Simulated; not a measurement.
# ZrH5: a trial structure relaxed, part 3 of 3

Where does this trial cell of ZrH5 go when cell and atoms are let free?

DFT PBE, scalar-relativistic, plane waves, PAW. The steps go on from the part before.

**5. Final relaxation**

The end of the coarse run is made exact in the group found at a tolerance of 0.06 Å and reduced to its primitive cell.

The input, input.yaml:

```yaml
crystal:
  lattice:
    - [0.0, 2.6373383535, 2.6373383535]
    - [2.6373383535, 0.0, 2.6373383535]
    - [2.6373383535, 2.6373383535, 0.0]
  atoms:
    - { symbol: Zr, position: [0.5, 0.5, 0.5] }
    - { symbol: H, position: [0.25, 0.25, 0.25] }
    - { symbol: H, position: [0.1165298232, 0.6504105305, 0.1165298232] }
    - { symbol: H, position: [0.1165298232, 0.1165298232, 0.1165298232] }
    - { symbol: H, position: [0.6504105305, 0.1165298232, 0.1165298232] }
    - { symbol: H, position: [0.1165298232, 0.1165298232, 0.6504105305] }
basis:
  ecutwfc: 420
kpoints:
  mp_grid: { grid: [12, 12, 12] }
hamiltonian:
  xc: pbe
scf:
  occupations: { method: gaussian, width: 0.1 }
output:
  forces: true
  stress: true
  eigenvalues: true
  write_density: true
  write_potential: true
  elf: true
  volumetric_format: npy
relax:
  adjacent_minimum: "off"
  f_tol: 0.01
  max_steps: 80
  cell: { stress_tol: 0.05 }
```

Started as:

```console
> dft run input.yaml --threads 1 --pin off --max-ram 2048MiB --backend cpu --events-out ev --progress --plain --runs-dir out
```

Output:

```text
Warning: RAYON_NUM_THREADS=1 ignored (pool sized by the plan → 1); use --threads N
Engine: dft, x86_64-unknown-linux-gnu
Pseudopotentials: kind: paw
Pseudopotential: Zr, paw, valence charge 12, recommended cutoff 420 eV (normal), Zr.paw
Pseudopotential: H, paw, valence charge 1, recommended cutoff 420 eV (normal), H.paw
Functional definition: PBE
  parameter kappa = 0.804
  parameter beta = 0.06672455060314922
  exchange = pbe_x(kappa = kappa, mu = beta*pi^2/3)
  correlation = pbe_c(beta = beta)
Crystal: 6 atoms, lattice volume = 36.688 Å³
Basis set: ecut = 420 eV, 725 PW (Γ), exchange–correlation on 50×50×50 points (8 copies of the dense FFT grid, shifted against one another)
Bands: 15, of which v1, the nominal top of the filled ones, is band 9 counted from 1 (8 counted from 0)
Symmetry: 24 space group operations
Space group: F-43m (ITA 216), of the structure as read, at distance tolerance 3.3e-5 Å
k-points: 72 of 1728 (time reversal used)
Non-local potential: Zr, projectors of the file, l = 0: 3, l = 1: 2, l = 2: 2, l = 3: 2
Non-local potential: H, projectors of the file, l = 0: 2, l = 1: 1
PAW form: soft (Blöchl's): semilocal exchange-correlation on the pseudo side does not see the compensation charge
PAW one-centre angular grid: Zr, 590 points (default); XC on 64 Gauss nodes
PAW one-centre angular grid: H, 110 points (default); XC on 64 Gauss nodes
Initial density: superposition of atomic densities (neutral atoms: chi_scale 0, normalization atom), corrected by the library's trained network
Initial wavefunctions: pseudopotential atomic-orbital guess
Functional: x = pbe(κ = 0.804, μ = 0.2195149727645171), c = pbe(β = 0.06672455060314922)
SCF iter   1: F=—  HF=-4261.616685 eV  |F-HF|=—  |Δ(HF+E_count)|=         —  Δρ=1.55e-2  dr2=6.96e-2  ethr=1.77e-3  ⟨swp⟩=5.0  Hψ=5037  notcnv=0
preconditioner: auto → Kerker (q_TF=auto, 2.400 Å⁻¹)  [metal: Δε(μ)=0.024 eV  Ē_g=9.551 eV  σ=0.100 eV  W_gap=0.13  n_scr=14 (ndim 8)  ℏωp=18.4 eV  f_vac=0.000  D(μ)=1.11/eV (n_scr^D=8)]
SCF iter   2: F=—  HF=-4261.602116 eV  |F-HF|=—  |Δ(HF+E_count)|=   1.46e-2  Δρ=8.04e-3  dr2=1.85e-2  ethr=4.09e-4  ⟨swp⟩=1.0  Hψ=1656  notcnv=0
SCF iter   3: F=—  HF=-4261.597583 eV  |F-HF|=—  |Δ(HF+E_count)|=   4.53e-3  Δρ=9.87e-4  dr2=3.03e-4  ethr=1.09e-4  ⟨swp⟩=2.2  Hψ=1227  notcnv=0
SCF iter   4: F=—  HF=-4261.597615 eV  |F-HF|=—  |Δ(HF+E_count)|=   3.18e-5  Δρ=2.62e-4  dr2=2.99e-5  ethr=1.78e-6  ⟨swp⟩=2.1  Hψ=1265  notcnv=0
SCF iter   5: F=—  HF=-4261.597617 eV  |F-HF|=—  |Δ(HF+E_count)|=   2.12e-6  Δρ=4.55e-5  dr2=9.61e-7  ethr=1.76e-7  ⟨swp⟩=1.7  Hψ=1203  notcnv=0
SCF iter   6: F=-4261.597617 eV  HF=-4261.597617 eV  |F-HF|=5.88e-9  |Δ(HF+E_count)|=   2.63e-8  Δρ=1.12e-5  dr2=4.22e-8  ethr=5.88e-10  ⟨swp⟩=11.9  Hψ=7220  notcnv=0
SCF 1 converged in 6 iterations: F = -4261.597617 eV  dr2 = 4.22e-8
relax step   1: F+E_penalty+E_count = -4261.59761697 eV  Δ(F+E_penalty+E_count) = +0.000e0 eV  max|allowed force component| = 1.236e-2 eV/Å  Δτ_max = 0.0000 Å  P = -0.145 GPa  Ω = 36.688 Å³  (6 SCF iters, dr2 threshold 1.00e-7 eV, accepted)
Crystal: 6 atoms, lattice volume = 36.728 Å³
Initial density: handed on by an earlier stage of this run
Initial wavefunctions: those handed on with the density
iter 1 solved again at ethr=4.58e-6 eV; its pass at ethr=3.10e-3 eV (dr2=7.79e-4 eV) is discarded
SCF iter   1: F=—  HF=-4261.595797 eV  |F-HF|=—  |Δ(HF+E_count)|=         —  Δρ=1.50e-3  dr2=7.92e-4  ethr=4.58e-6  ⟨swp⟩=1.0  Hψ=5484  notcnv=0
preconditioner: auto → Kerker (q_TF=auto, 2.400 Å⁻¹)  [metal: Δε(μ)=0.019 eV  Ē_g=9.518 eV  σ=0.100 eV  W_gap=0.11  n_scr=14 (ndim 8)  ℏωp=18.4 eV  f_vac=0.000  D(μ)=1.11/eV (n_scr^D=8)]
SCF iter   2: F=—  HF=-4261.595645 eV  |F-HF|=—  |Δ(HF+E_count)|=   1.52e-4  Δρ=8.50e-4  dr2=2.73e-4  ethr=4.58e-6  ⟨swp⟩=1.0  Hψ=1080  notcnv=0
SCF iter   3: F=—  HF=-4261.595557 eV  |F-HF|=—  |Δ(HF+E_count)|=   8.78e-5  Δρ=8.75e-5  dr2=2.57e-6  ethr=1.61e-6  ⟨swp⟩=2.0  Hψ=1319  notcnv=0
SCF iter   4: F=—  HF=-4261.595560 eV  |F-HF|=—  |Δ(HF+E_count)|=   2.93e-6  Δρ=2.00e-5  dr2=1.15e-7  ethr=1.51e-8  ⟨swp⟩=2.1  Hψ=1411  notcnv=0
SCF iter   5: F=-4261.595560 eV  HF=-4261.595560 eV  |F-HF|=9.06e-10  |Δ(HF+E_count)|=   1.95e-8  Δρ=2.67e-6  dr2=1.55e-9  ethr=3.07e-10  ⟨swp⟩=7.0  Hψ=4688  notcnv=0
SCF 2 converged in 5 iterations: F = -4261.595560 eV  dr2 = 1.55e-9
relax step   2: F+E_penalty+E_count = -4261.59555986 eV  Δ(F+E_penalty+E_count) = +2.057e-3 eV  max|allowed force component| = 5.588e-2 eV/Å  Δτ_max = 0.0134 Å  P = +0.171 GPa  Ω = 36.728 Å³  energy of the carried Pulay correction = -5.939e-5 eV  (5 SCF iters, dr2 threshold 5.22e-8 eV, rejected (line search))
Crystal: 6 atoms, lattice volume = 36.585 Å³
iter 1 solved again at ethr=2.63e-6 eV; its pass at ethr=3.10e-3 eV (dr2=4.47e-4 eV) is discarded
SCF iter   1: F=—  HF=-4261.597931 eV  |F-HF|=—  |Δ(HF+E_count)|=         —  Δρ=1.19e-3  dr2=4.51e-4  ethr=2.63e-6  ⟨swp⟩=1.0  Hψ=5484  notcnv=0
preconditioner: auto → Kerker (q_TF=auto, 2.401 Å⁻¹)  [metal: Δε(μ)=0.010 eV  Ē_g=9.521 eV  σ=0.100 eV  W_gap=0.06  n_scr=14 (ndim 8)  ℏωp=18.4 eV  f_vac=0.000  D(μ)=1.10/eV (n_scr^D=8)]
SCF iter   2: F=—  HF=-4261.597856 eV  |F-HF|=—  |Δ(HF+E_count)|=   7.50e-5  Δρ=6.84e-4  dr2=1.60e-4  ethr=2.63e-6  ⟨swp⟩=1.0  Hψ=1080  notcnv=0
SCF iter   3: F=—  HF=-4261.597809 eV  |F-HF|=—  |Δ(HF+E_count)|=   4.71e-5  Δρ=6.88e-5  dr2=1.03e-6  ethr=9.42e-7  ⟨swp⟩=2.0  Hψ=1324  notcnv=0
SCF iter   4: F=—  HF=-4261.597811 eV  |F-HF|=—  |Δ(HF+E_count)|=   2.64e-6  Δρ=8.86e-6  dr2=2.45e-8  ethr=6.05e-9  ⟨swp⟩=1.8  Hψ=1262  notcnv=0
SCF iter   5: F=—  HF=-4261.597811 eV  |F-HF|=—  |Δ(HF+E_count)|=   6.46e-9  Δρ=1.83e-6  dr2=6.22e-10  ethr=1.44e-10  ⟨swp⟩=2.1  Hψ=1329  notcnv=0
SCF iter   6: F=-4261.597811 eV  HF=-4261.597811 eV  |F-HF|=6.37e-12  |Δ(HF+E_count)|=  5.23e-10  Δρ=2.14e-7  dr2=2.09e-11  ethr=1.00e-12  ⟨swp⟩=5.6  Hψ=3942  notcnv=0
SCF 3 converged in 6 iterations: F = -4261.597811 eV  dr2 = 2.09e-11
relax step   3: F+E_penalty+E_count = -4261.59781129 eV  Δ(F+E_penalty+E_count) = -1.943e-4 eV  max|allowed force component| = 5.267e-4 eV/Å  Δτ_max = 0.0019 Å  P = +0.259 GPa  Ω = 36.585 Å³  energy of the carried Pulay correction = +1.525e-4 eV  (6 SCF iters, accepted)
Crystal: 6 atoms, lattice volume = 36.679 Å³
iter 1 solved again at ethr=1.09e-7 eV; its pass at ethr=3.10e-3 eV (dr2=1.85e-5 eV) is discarded
SCF iter   1: F=—  HF=-4261.597737 eV  |F-HF|=—  |Δ(HF+E_count)|=         —  Δρ=2.24e-4  dr2=1.81e-5  ethr=1.09e-7  ⟨swp⟩=2.6  Hψ=5993  notcnv=0
preconditioner: auto → Kerker (q_TF=auto, 2.400 Å⁻¹)  [metal: Δε(μ)=0.016 eV  Ē_g=9.503 eV  σ=0.100 eV  W_gap=0.09  n_scr=14 (ndim 8)  ℏωp=18.4 eV  f_vac=0.000  D(μ)=1.10/eV (n_scr^D=8)]
SCF iter   2: F=—  HF=-4261.597736 eV  |F-HF|=—  |Δ(HF+E_count)|=   9.61e-7  Δρ=1.04e-4  dr2=3.95e-6  ethr=1.06e-7  ⟨swp⟩=1.0  Hψ=1080  notcnv=0
SCF iter   3: F=—  HF=-4261.597735 eV  |F-HF|=—  |Δ(HF+E_count)|=   9.20e-7  Δρ=1.78e-5  dr2=1.77e-7  ethr=2.33e-8  ⟨swp⟩=1.3  Hψ=1160  notcnv=0
SCF iter   4: F=-4261.597735 eV  HF=-4261.597735 eV  |F-HF|=1.01e-9  |Δ(HF+E_count)|=   4.17e-8  Δρ=4.28e-6  dr2=9.10e-9  ethr=9.87e-10  ⟨swp⟩=7.1  Hψ=4740  notcnv=0
SCF 4 converged in 4 iterations: F = -4261.597735 eV  dr2 = 9.10e-9
relax step   4: F+E_penalty+E_count = -4261.59773511 eV  Δ(F+E_penalty+E_count) = +7.618e-5 eV  max|allowed force component| = 1.370e-3 eV/Å  Δτ_max = 0.0007 Å  P = -0.028 GPa  Ω = 36.679 Å³  energy of the carried Pulay correction = +1.376e-5 eV  (4 SCF iters, dr2 threshold 1.68e-7 eV, accepted)
Initial wavefunctions: pseudopotential atomic-orbital guess (no wavefunctions were taken with the density)
iter 1 solved again at ethr=6.35e-8 eV; its pass at ethr=3.10e-3 eV (dr2=1.08e-5 eV) is discarded
SCF iter   1: F=—  HF=-4261.597711 eV  |F-HF|=—  |Δ(HF+E_count)|=         —  Δρ=4.44e-6  dr2=9.48e-9  ethr=6.35e-8  ⟨swp⟩=3.2  Hψ=8006  notcnv=0
preconditioner: auto → Kerker (q_TF=auto, 2.400 Å⁻¹)  [metal: Δε(μ)=0.016 eV  Ē_g=9.504 eV  σ=0.100 eV  W_gap=0.09  n_scr=14 (ndim 8)  ℏωp=18.4 eV  f_vac=0.000  D(μ)=1.10/eV (n_scr^D=8)]
SCF iter   2: F=—  HF=-4261.597714 eV  |F-HF|=—  |Δ(HF+E_count)|=   3.09e-6  Δρ=3.02e-6  dr2=4.83e-9  ethr=5.58e-11  ⟨swp⟩=2.0  Hψ=1534  notcnv=0
SCF iter   3: F=—  HF=-4261.597714 eV  |F-HF|=—  |Δ(HF+E_count)|=  1.25e-10  Δρ=7.13e-7  dr2=2.53e-10  ethr=2.84e-11  ⟨swp⟩=1.4  Hψ=1174  notcnv=0
SCF iter   4: F=-4261.597714 eV  HF=-4261.597714 eV  |F-HF|=1.82e-12  |Δ(HF+E_count)|=  5.18e-11  Δρ=2.30e-7  dr2=9.78e-12  ethr=1.00e-12  ⟨swp⟩=5.6  Hψ=4137  notcnv=0
SCF 5 converged in 4 iterations: F = -4261.597714 eV  dr2 = 9.78e-12
relax step   5: F+E_penalty+E_count = -4261.59771411 eV  Δ(F+E_penalty+E_count) = +2.100e-5 eV  max|allowed force component| = 1.357e-3 eV/Å  Δτ_max = 0.0000 Å  P = -0.030 GPa  Ω = 36.679 Å³  stress off target by 3.00e-2 GPa  SCF on the basis re-selected at this cell (its energy is not comparable with the rows above)  (4 SCF iters)
basis re-selected at this cell: Δ(F+E_penalty+E_count) = +2.100e-5 eV, ΔP = -0.002 GPa vs the last step (what re-selecting the basis moved, of the pressure what is left beyond the Pulay correction that the steps carried, after the strain that the cell walked since its last selection, with what the two solves' SCF thresholds leave and, on support functions, any second-order correction that the steps lacked; it is no measure of the basis error at this ecutwfc). This SCF's stress stands 3.00e-2 GPa from its target on what of the cell is left free (relax.cell.stress_tol is 5.00e-2 GPa) and its largest allowed force component is 1.36e-3 eV/Å (relax.f_tol is 1.00e-2 eV/Å): within both
SCF converged after 4 iterations
Free energy (F): -4261.597714 eV
Harris-Foulkes:  -4261.597714 eV  (|F-HF|=1.82e-12)
Internal energy: -4261.592210 eV  (E = F + TS)
E sigma→0 (E₀):  -4261.594962 eV
Entropy (-TS):   -0.005504 eV (-0.917 meV/atom)
Fermi energy:    10.807864 eV
--- Per-component energies (eV) ---
  E_band       = -131.780482
  E_kinetic    = 402.459968
  E_local      = -730.034721  (includes V_loc(G=0)·N_el)
  E_nonlocal   = 85.381459
  E_hartree    = 222.275066
  E_xc         = -208.359377
  E_vxc        = -251.683780  (∫ρ·V_xc dr)
  E_paw        = -2955.756914  (= ΣΔE_a)
  E_vpaw       = -82.447969  (= ΣTr[D̂ρ^β])
  E_aug_tail   = -0.005543  (compensation charges beyond the density's cutoff)
  E_ewald      = -1077.552148
  E_smearing   = -0.005504  (= −TS)
  E_closure    = 0.000000  (closes the sum)
  Σ components = -4261.597714   (vs F -4261.597714, Δ=0.00e0)
--- Forces (eV/Å), atoms counted from 1 ---
  atom   1  Zr     0.00000000     0.00000000     0.00000000
  atom   2  H      0.00000000    -0.00000000    -0.00000000
  atom   3  H      0.00135749    -0.00135749     0.00135749
  atom   4  H     -0.00135749    -0.00135749    -0.00135749
  atom   5  H     -0.00135749     0.00135749     0.00135749
  atom   6  H      0.00135749     0.00135749    -0.00135749
  max |Σ_I F_I| component: 1.82e-16 eV/Å
--- Stress (GPa, compression-positive) ---
       -0.029976      -0.000000      -0.000000
       -0.000000      -0.029976       0.000000
       -0.000000       0.000000      -0.029976
  P = ⅓ Tr σ = -0.0300 GPa (-0.300 kbar)
--- Band table (eV; the first three rows and the last of 72) ---
  k-point 0: bands = ["-38.9354", "-16.8564", "-16.8564", "-16.8564", "-2.3702", "8.0890", "8.0890", "8.0890", "10.7902", "11.5552", "11.5552", "13.3125", "13.3125", "13.3125", "17.9831"]
  k-point 1: bands = ["-38.9337", "-16.8786", "-16.8588", "-16.8588", "-2.2611", "7.5308", "8.0687", "8.0687", "11.3314", "11.3314", "11.3684", "13.1900", "13.7813", "13.7813", "18.3532"]
  k-point 2: bands = ["-38.9292", "-16.9384", "-16.8652", "-16.8652", "-1.9509", "6.5241", "7.9701", "7.9701", "11.1324", "11.1324", "11.9256", "13.5439", "14.7040", "14.7040", "18.8158"]
  k-point 71: bands = ["-38.9025", "-17.0865", "-17.0246", "-16.9650", "0.4242", "2.7057", "7.2085", "8.2782", "10.4925", "13.2126", "13.7642", "13.7885", "15.3009", "17.9905", "19.1352"]
--- Relaxed structure (4 steps of the walk, 3 accepted, 1 SCFs on fresh bases) ---
  F+E_penalty+E_count = -4261.59771411 eV   max|allowed force component| = 1.357e-3 eV/Å   (the final SCF, on the basis selected at the relaxed cell)
  cell:  # Å, volume = 36.6790 Å³
    - [9.68120686250162e-34, 2.6371156627133217, 2.6371156627133217]
    - [2.6371156627133217, 4.331066227961251e-33, 2.6371156627133217]
    - [2.6371156627133217, 2.6371156627133217, 6.216353880132619e-33]
  atoms:
    - { symbol: Zr, position: [0.49999999999999994, 0.49999999999999994, 0.49999999999999994] }
    - { symbol: H, position: [0.24999999999999997, 0.24999999999999997, 0.24999999999999997] }
    - { symbol: H, position: [0.11681581496635757, 0.6495525551009274, 0.11681581496635757] }
    - { symbol: H, position: [0.11681581496635757, 0.11681581496635757, 0.11681581496635757] }
    - { symbol: H, position: [0.6495525551009274, 0.11681581496635757, 0.11681581496635757] }
    - { symbol: H, position: [0.11681581496635757, 0.11681581496635757, 0.6495525551009274] }
```

It took 9.8 s on 1 thread of Intel Xeon 6975P-C (Granite Rapids), shared host; peak memory 0.42 GiB.

Step by step:

```
step  energy from step 1 (eV/cell)  largest force component (eV/Å)  pressure (GPa)  volume (Å³)
   1                        0.0000                          0.0124           -0.14        36.69
   2                        0.0021                          0.0559            0.17        36.73
   3                       -0.0002                          0.0005            0.26        36.59
   4                       -0.0001                          0.0014           -0.03        36.68
   5                       -0.0001                          0.0014           -0.03        36.68
```

Step 1 is the start. Step 5 repeats the geometry before it on a plane-wave basis chosen anew for that cell, so its energy need not be comparable with the rows above. Step 2 was tried and not accepted.

Lengths and angles in the start's conventional setting:

|  | before | after | change |
| --- | --- | --- | --- |
| a (Å) | 5.275 | 5.274 | 0.0 % |
| b (Å) | 5.275 | 5.274 | 0.0 % |
| c (Å) | 5.275 | 5.274 | 0.0 % |
| volume (Å³/atom) | 6.11 | 6.11 | 0.0 % |
| shortest distance (Å) | 1.219 | 1.217 | -0.2 % |
| space group (0.01 Å) | F-43m | F-43m | same |

The run keeps the 24 symmetry operations of the start, so it could not have lowered the symmetry.

The maps below are laid out on this run's own conventional cell (a, b, c = 5.274, 5.274, 5.274 Å).

Density in a lattice plane of the grid's cell (edges 5.27 and 5.27 Å, at 0.117 of the third edge), which holds H.

Ten even steps from '0' (0.09 e/Å³) to '9' (2.94 e/Å³):
```
011211001247874200000000
013431000124442100000000
013431000011110000000000
011111000000000000000000
000000000000000000000000
000000011211000000000000
111000013431000000000001
442100013431000000000124
874210011211000000000247
986310000000000000001368
874200000000011211001247
442100000000013431000124
110000000000013431000011
000000000000011111000000
000000000000000000000000
000000000000000000011211
000000000001111000013431
000000000124442100013431
000000000247874210011211
000000001368986310000000
```
Columns run along the first of these edges and rows up along the second, over one cell in 24 and 20 even steps from the bottom left corner. Atoms in the plane (fractional): H at (0.38, 0.62), H at (0.88, 0.12), H at (0.12, 0.88), H at (0.62, 0.38).

ELF in the same plane.

Ten even steps from ' ' (0.11) to '@' (0.99):
```
::**@@@@@@##--  ..--**######**==..    ..::::....
++@@@@@@@@%%==..  ..--++**++==::      ....    ::
**@@@@@@@@%%++..      ..::::..        ....  ..::
++##%%@@%%**==::....                ..........::
..--==++==------==++==--..        ......        
      ....::==**%%@@%%##++::..........          
::..      ..++%%@@@@@@@@**::..  ....        ..::
**++--..  ..==%%@@@@@@@@++::    ....      ::==**
####**--..  --##@@@@@@**::....::::..    ..==**##
######==..  ..==****==::..::==****==..  ..==####
####**==..    ..::::....::**@@@@@@##--  ..--**##
**++==::      ....    ::++@@@@@@@@%%==..  ..--++
::::..        ....  ..::**@@@@@@@@%%++..      ..
            ..........::++##%%@@%%**==::....    
..        ......        ..--==++==------==++==--
++::..........                ....::==**%%@@%%##
**::..  ....        ..::::..      ..++%%@@@@@@@@
++::    ....      ::==****++--..  ..==%%@@@@@@@@
::....::::..    ..==**######**--..  --##@@@@@@**
..::==****==..  ..==##########==..  ..==****==::
```
Columns run along the first of these edges and rows up along the second, over one cell in 24 and 20 even steps from the bottom left corner. Atoms in the plane (fractional): H at (0.38, 0.62), H at (0.88, 0.12), H at (0.12, 0.88), H at (0.62, 0.38).

Both are smooth fields of the valence electrons: close to the nuclei they are not physical.

The highest ELF values outside the cores: 1.00 at H.

**6. Changing settings: dispersion d4, n_extra_bands 4**

The input, input.yaml:

```yaml
crystal:
  lattice:
    - [0.0, 2.6371156627, 2.6371156627]
    - [2.6371156627, 0.0, 2.6371156627]
    - [2.6371156627, 2.6371156627, 0.0]
  atoms:
    - { symbol: Zr, position: [0.5, 0.5, 0.5] }
    - { symbol: H, position: [0.25, 0.25, 0.25] }
    - { symbol: H, position: [0.116815815, 0.6495525551, 0.116815815] }
    - { symbol: H, position: [0.116815815, 0.116815815, 0.116815815] }
    - { symbol: H, position: [0.6495525551, 0.116815815, 0.116815815] }
    - { symbol: H, position: [0.116815815, 0.116815815, 0.6495525551] }
basis:
  ecutwfc: 420
kpoints:
  mp_grid: { grid: [12, 12, 12] }
hamiltonian:
  xc: pbe
  dispersion: d4
scf:
  occupations: { method: gaussian, width: 0.1 }
  n_extra_bands: 4
output:
  forces: true
  eigenvalues: true
  stress: true
```

Started as:

```console
> dft run input.yaml --threads 1 --pin off --max-ram 2048MiB --backend cpu --events-out ev --progress --plain --runs-dir out
```

Output, cut to the lines that bear on the results:

```text
Warning: RAYON_NUM_THREADS=1 ignored (pool sized by the plan → 1); use --threads N
scf.n_extra_bands = 4 over 9 filled bands (N_el = 17.0): the run solves 13 bands
[...]
[... 4 set-up lines as earlier in the session ...]
[...]
Crystal: 6 atoms, lattice volume = 36.679 Å³
[...]
  atom   5  H     -0.00314335     0.00314335     0.00314335
  atom   6  H      0.00314335     0.00314335    -0.00314335
[...]
--- Stress (GPa, compression-positive) ---
       -2.971290      -0.000000      -0.000000
       -0.000000      -2.971290       0.000000
       -0.000000       0.000000      -2.971290
  P = ⅓ Tr σ = -2.9713 GPa (-29.713 kbar)
--- Band table (eV; the first three rows and the last of 72) ---
  k-point 0: bands = ["-38.9356", "-16.8566", "-16.8566", "-16.8566", "-2.3702", "8.0889", "8.0889", "8.0889", "10.7901", "11.5551", "11.5551", "13.3124", "13.3124"]
[...]
```

Run time: 2.5 s. Hardware: 1 thread of Intel Xeon 6975P-C (Granite Rapids), shared host; peak memory 0.4 GiB.

```
    run     ending                                     energy change  pressure (GPa)  gap (eV)  force (eV/Å)  cycles   time
 step 5  converged                                                 0             0.0      0.00          0.00       -  9.8 s
variant  converged  -118.9 meV/atom (offset of the dispersion model)            -3.0      0.00          0.01       6  2.5 s
```

Changing the dispersion term and band count moves the energy by -118.9 meV/atom, and the pressure goes from 0.0 to -3.0 GPa. The dispersion term adds attraction between atoms and pulls the pressure down.

**7. Outcome**

The summary covers parts 1 to 3. Changes of volume or cell count from the first structure of part 1.

| quantity | value |
| --- | --- |
| symmetry at the end (tolerance 0.05 Å) | space group F-43m (No. 216) |
| conventional cell | a = 5.274 Å, b = 5.274 Å, c = 5.274 Å, α = 90.00°, β = 90.00°, γ = 90.00° |
| volume | 6.11 Å³/atom |
| energy over the elements (uncorrected; H, N, O, F and Cl as molecules) | +0.27 eV/atom |
| gap on the mesh | none (metal) |

What this shows: The space group F-43m (No. 216) is kept, and the volume per atom shrinks by 36.0 % from the first guess. The formation energy is positive, so the separate elements lie lower. No finished test with a distortion of lower symmetry is shown, so the end may be a saddle point. Other magnetic orders were not searched.
